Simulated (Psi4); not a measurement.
# HSE06/def2-TZVP run of GaNH4 (GaH2(NH2))

Aim: the vertical singlet–triplet gap of GaNH4 (GaH2(NH2)) at HSE06/def2-TZVP, from 2 runs. 

Program for the calculation: Psi4 1.11.

1 further run of the same task is left out (set aside as unsound or not needed).

## (1) Starting point

GaNH4 has 6 atoms, charge 0, and is taken as a singlet. As SMILES, `[H][Ga]([H])[NH2]`. Geometry: a GFN2-xTB relaxation, a rough one for these elements and not checked as a minimum.

Bond lengths: Ga1–N4 1.802 Å, Ga1–H2 1.547 Å, Ga1–H3 1.547 Å, N4–H5 1.013 Å, N4–H6 1.014 Å. Angles: Ga1–N4–H5 125.6°, Ga1–N4–H6 126.0°, H2–Ga1–N4 119.2°, H3–Ga1–N4 119.0°, H5–N4–H6 108.4°, H2–Ga1–H3 121.8°.

## (2) Energy and gradient at HSE06/def2-TZVP

The input, gah4n.xyz:

```xyz
6
GaH4N
Ga     0.424050     0.733460     0.007650
H      1.890040     0.754090     0.501460
H     -0.291350     2.018260    -0.474150
N     -0.478200    -0.825800    -0.001250
H     -1.435720    -0.951110    -0.308080
H     -0.108820    -1.728900     0.274370
```

The input, run.py:

```python
import psi4

psi4.set_memory(1600000000)
psi4.set_num_threads(1)
psi4.core.set_output_file('gah4n.out', False)

with open('gah4n.xyz') as f:
    atoms = ''.join(f.readlines()[2:])
molecule = psi4.geometry('0 1\n' + atoms + 'symmetry c1\nno_reorient\nno_com')

options = {'basis': 'def2-TZVP', 'reference': 'rks', 'puream': True, 'e_convergence': 1e-09, 'd_convergence': 1e-08, 'scf_type': 'pk', 'dft_radial_points': 99, 'dft_spherical_points': 590}
psi4.set_options(options)

energy_value, wavefunction = psi4.gradient('hse06', molecule=molecule, return_wfn=True)
psi4.oeprop(wavefunction, 'MULLIKEN_CHARGES', 'QUADRUPOLE', 'MAYER_INDICES', title='HSE06')
print('gradient / Eh bohr^-1')
print(energy_value.np.round(6))
print(f'energy = {wavefunction.energy():.10f} Eh')
```

The run is started by

```bash
$ python run.py
```

gah4n.out:

```text
[...]
  Running in c1 symmetry.
[...]
  Nuclear repulsion =  108.906552615978455
[...]
  Multiplicity = 1
[...]
  Nalpha       = 21
  Nbeta        = 21
[...]
    Number of basis functions: 103
[...]
   @RKS iter   1: -1979.55816070657352   -1.25670e+00   3.24742e-02 DIIS/ADIIS
[...]
   @RKS iter  12: -1981.71900369479204   -8.18545e-12   6.10948e-09 DIIS
[...]
    Orbital Energies [Eh]
    ---------------------
    Doubly Occupied:
       1A   -372.874927     2A    -46.016187     3A    -40.724007
       4A    -40.719925     5A    -40.719412     6A    -14.347316
       7A     -5.530734     8A     -3.801367     9A     -3.791473
      10A     -3.791091    11A     -0.859477    12A     -0.824624
      13A     -0.822213    14A     -0.821436    15A     -0.818711
      16A     -0.795757    17A     -0.469909    18A     -0.463461
      19A     -0.344708    20A     -0.292183    21A     -0.259242
[...]
  @RKS Final Energy: -1981.71900369479204
   => Energetics <=
    Nuclear Repulsion Energy =            108.9065526159784554
    One-Electron Energy =               -2978.2878420894194278
    Two-Electron Energy =                 951.1006830105450263
    DFT Exchange-Correlation Energy =     -63.4383972318962321
    Empirical Dispersion Energy =           0.0000000000000000
    VV10 Nonlocal Energy =                  0.0000000000000000
    Total Energy =                      -1981.7190036947922636
[...]
  -Total Gradient:
     Atom            X                  Y                   Z
    ------   -----------------  -----------------  -----------------
       1       -0.001967098273    -0.003454502262    -0.000064524660
       2       -0.004162184777     0.002594269246    -0.001828098188
       3        0.004258309252    -0.002241330583     0.001809850589
       4        0.008847494848     0.016119107577     0.000418754233
       5       -0.005191368446    -0.005236846807    -0.000865127937
       6       -0.001796753369    -0.007801736342     0.000528166105
[...]
 Multipole Moments:
 ------------------------------------------------------------------------------------
     Multipole            Electronic (a.u.)      Nuclear  (a.u.)        Total (a.u.)
 ------------------------------------------------------------------------------------
 L = 1.  Multiply by 2.5417464519 to convert [e a0] to [Debye]
 Dipole X            :        -18.8494144           18.6181487           -0.2312657
 Dipole Y            :        -32.6285275           32.2179407           -0.4105868
 Dipole Z            :         -0.4361836            0.4195192           -0.0166644
 Magnitude           :                                                    0.4715327
 L = 2.  Multiply by 1.3450342976 to convert [e a0^2] to [Debye ang]
 Quadrupole XX       :        -64.4320328           46.0859018          -18.3461310
 Quadrupole XY       :        -52.4353456           52.8407777            0.4054321
[...]
  Mulliken Charges: (a.u.)
   Center  Symbol    Alpha    Beta     Spin     Total
       1    GA    15.33901 15.33901  0.00000  0.32198
       2     H     0.54250  0.54250  0.00000 -0.08501
       3     H     0.54249  0.54249  0.00000 -0.08498
       4     N     3.81907  3.81907  0.00000 -0.63815
       5     H     0.37849  0.37849  0.00000  0.24302
       6     H     0.37843  0.37843  0.00000  0.24313
   Total alpha = 21.00000, Total beta = 21.00000, Total charge = -0.00000
  Mayer Bond Indices:
[...]
```

Standard output:

```text
gradient / Eh bohr^-1
[[-1.9670e-03 -3.4550e-03 -6.5000e-05]
 [-4.1620e-03  2.5940e-03 -1.8280e-03]
 [ 4.2580e-03 -2.2410e-03  1.8100e-03]
 [ 8.8470e-03  1.6119e-02  4.1900e-04]
 [-5.1910e-03 -5.2370e-03 -8.6500e-04]
 [-1.7970e-03 -7.8020e-03  5.2800e-04]]
energy = -1981.7190036948 Eh
```

Wall time 48 s (1 thread of Intel Xeon Platinum 8488C (Sapphire Rapids), shared host); peak memory 0.85 GiB.

## (3) The triplet

The input, run.py:

```python
import psi4

psi4.set_memory(1600000000)
psi4.set_num_threads(1)
psi4.core.set_output_file('output.dat', False)

mol = psi4.geometry("""
0 3
Ga
H 1 1.547062
H 1 1.547462 2 121.76168
N 1 1.801507 2 119.18979 3 -179.7491
H 4 1.013258 1 125.57846 2 -179.63535
H 4 1.013902 5 108.44758 1 -178.4638
symmetry c1
""")

psi4.set_options({
    'basis': 'def2-TZVP',
    'reference': 'uks',
    'puream': True,
    'e_convergence': 1e-09,
    'd_convergence': 1e-08,
    'scf_type': 'pk',
    'dft_radial_points': 99,
    'dft_spherical_points': 590,
    'maxiter': 200,
})

energy_value, wavefunction = psi4.gradient("HSE06", return_wfn=True)
print('gradient / Eh bohr^-1')
print(energy_value.np.round(6))
print(f'energy = {wavefunction.energy():.10f} Eh')
```

The run is started by

```bash
$ python run.py
```

output.dat, shortened:

```text
[...]
  Running in c1 symmetry.
[...]
  Nuclear repulsion =  108.906538278107263
[...]
  Multiplicity = 3
[...]
  Nalpha       = 22
  Nbeta        = 20
[...]
    Number of basis functions: 103
[...]
   @UKS iter   1: -1979.22521970884736   -9.23758e-01   3.32282e-02 DIIS/ADIIS
[...]
   @UKS iter  21: -1981.53634531923740   -1.13687e-12   4.15640e-09 DIIS
[...]
   @S^2 Observed:                2.009053068E+00
[...]
  @UKS Final Energy: -1981.53634531923740
   => Energetics <=
    Nuclear Repulsion Energy =            108.9065382781072628
    One-Electron Energy =               -2977.5675074890204996
    Two-Electron Energy =                 950.5162996138526523
    DFT Exchange-Correlation Energy =     -63.3916757221766574
    Empirical Dispersion Energy =           0.0000000000000000
    VV10 Nonlocal Energy =                  0.0000000000000000
    Total Energy =                      -1981.5363453192371708
[...]
 Multipole Moments:
 ------------------------------------------------------------------------------------
     Multipole            Electronic (a.u.)      Nuclear  (a.u.)        Total (a.u.)
 ------------------------------------------------------------------------------------
 L = 1.  Multiply by 2.5417464519 to convert [e a0] to [Debye]
 Dipole X            :         -0.0103671            0.0042040           -0.0061632
 Dipole Y            :          1.1636322           -3.4799341           -2.3163019
 Dipole Z            :          0.6542917           -1.9504753           -1.2961836
 Magnitude           :                                                    2.6543143
[...]
  -Total Gradient:
     Atom            X                  Y                   Z
    ------   -----------------  -----------------  -----------------
       1       -0.000541743998    -0.093610299995    -0.052468985217
       2        0.001512765550     0.009812557977    -0.001404168653
       3       -0.001321186768     0.004032335823     0.009124162218
       4        0.000089103458     0.079104490747     0.043896367106
       5        0.002498904992    -0.002318697939     0.005646463194
       6       -0.002238390176     0.002961139950    -0.004804224600
[...]
```

Standard output:

```text
gradient / Eh bohr^-1
[[-5.4200e-04 -9.3610e-02 -5.2469e-02]
 [ 1.5130e-03  9.8130e-03 -1.4040e-03]
 [-1.3210e-03  4.0320e-03  9.1240e-03]
 [ 8.9000e-05  7.9104e-02  4.3896e-02]
 [ 2.4990e-03 -2.3190e-03  5.6460e-03]
 [-2.2380e-03  2.9610e-03 -4.8040e-03]]
energy = -1981.5363453192 Eh
```

It took 82 s on 1 thread of Intel Xeon Platinum 8488C (Sapphire Rapids), shared host; peak memory 0.86 GiB.

## (4) Outcome

At HSE06/def2-TZVP:

```
                                        quantity           value
                           singlet: total energy  -1981.71900 Eh
                          singlet: dipole moment          1.20 D
                            singlet: HOMO energy        -7.05 eV
                            singlet: LUMO energy        -1.09 eV
                          singlet: HOMO–LUMO gap         5.96 eV
               singlet: largest force on an atom      0.946 eV/Å
                           triplet: total energy  -1981.53635 Eh
                          triplet: dipole moment          6.75 D
     triplet: HOMO energy (highest over α and β)        -2.44 eV
                                   triplet: ⟨S²⟩           2.009
               triplet: largest force on an atom      5.518 eV/Å
vertical energy of the triplet above the singlet        4.970 eV
```

What this shows: At this shape the triplet lies 4.97 eV (480 kJ/mol) above the singlet. The largest force (singlet) is 0.95 eV/Å: the shape isn't a stationary point for this species at this level. Mulliken charges (singlet) run from -0.64 on N4 to +0.32 on Ga1.
